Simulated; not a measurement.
# EuF2: the cost of one run

Method: DFT PBE+U (U_eff = 4 eV on Eu 4f), scalar-relativistic, plane waves, PAW.

## 1. The starting structure

Symmetry: Fm-3m, No. 225, cubic system. The conventional cell has a = 5.796 Å, b = 5.796 Å, c = 5.796 Å, α = 90.00°, β = 90.00°, γ = 90.00°. Around Eu (site symmetry m-3m) lie 8 F at 2.51 Å. F (site symmetry -43m) is surrounded by 4 Eu at 2.51 Å.

Structure file:

```
CELL_PARAMETERS angstrom
0.00000 2.89800 2.89800
2.89800 0.00000 2.89800
2.89800 2.89800 0.00000
ATOMIC_POSITIONS crystal
Eu 0.00000 0.00000 0.00000
F 0.25000 0.25000 0.25000
F 0.75000 0.75000 0.75000
```

The cell is the measured one, not relaxed. At PBE+U (U_eff = 4 eV on Eu 4f), an earlier run found 3.97 GPa for this cell of 16.226 Å³/atom (8×8×8 mesh), mesh gap 1.58 eV, spin moments in the atoms' spheres Eu 6.76 μB. The cell is compressed at this level.

## 2. Flat spin spiral, q = 0 Γ

input.yaml

```yaml
crystal:
  lattice:
    - [0.0, 2.897999016, 2.897999016]
    - [2.897999016, 0.0, 2.897999016]
    - [2.897999016, 2.897999016, 0.0]
  atoms:
    - { symbol: Eu, position: [0.0, 0.0, 0.0], spin: 7.44, spin_axis: [1.0, 0.0, 0.0] }
    - { symbol: F, position: [0.25, 0.25, 0.25] }
    - { symbol: F, position: [0.75, 0.75, 0.75] }
basis:
  ecutwfc: 420
  ecutrho_ratio: 4
kpoints:
  mp_grid: { grid: [8, 8, 8] }
hamiltonian:
  xc: pbe
  hubbard: { sites: [{ species: Eu, l: f, u_eff: 4.0 }] }
scf:
  occupations: { method: gaussian, width: 0.05 }
  lower_state_search: "off"
output:
  forces: true
  stress: false
  eigenvalues: true
  populations: true
  hubbard: { sites: [{ species: Eu, l: f }] }
magnetization:
  noncollinear: true
  spin_orbit: false
  spin_spiral: { q: [0, 0, 0] }
```

Launch:

```console
dft run input.yaml --threads 4 --pin off --max-ram 9216MiB --backend cpu --events-out ev --progress --plain --runs-dir out
```

Q: Estimate wall time and peak memory on 4 threads of AMD EPYC 9R45 (Zen 5), shared host.

About 65 s, with a peak of 3.1 GiB.
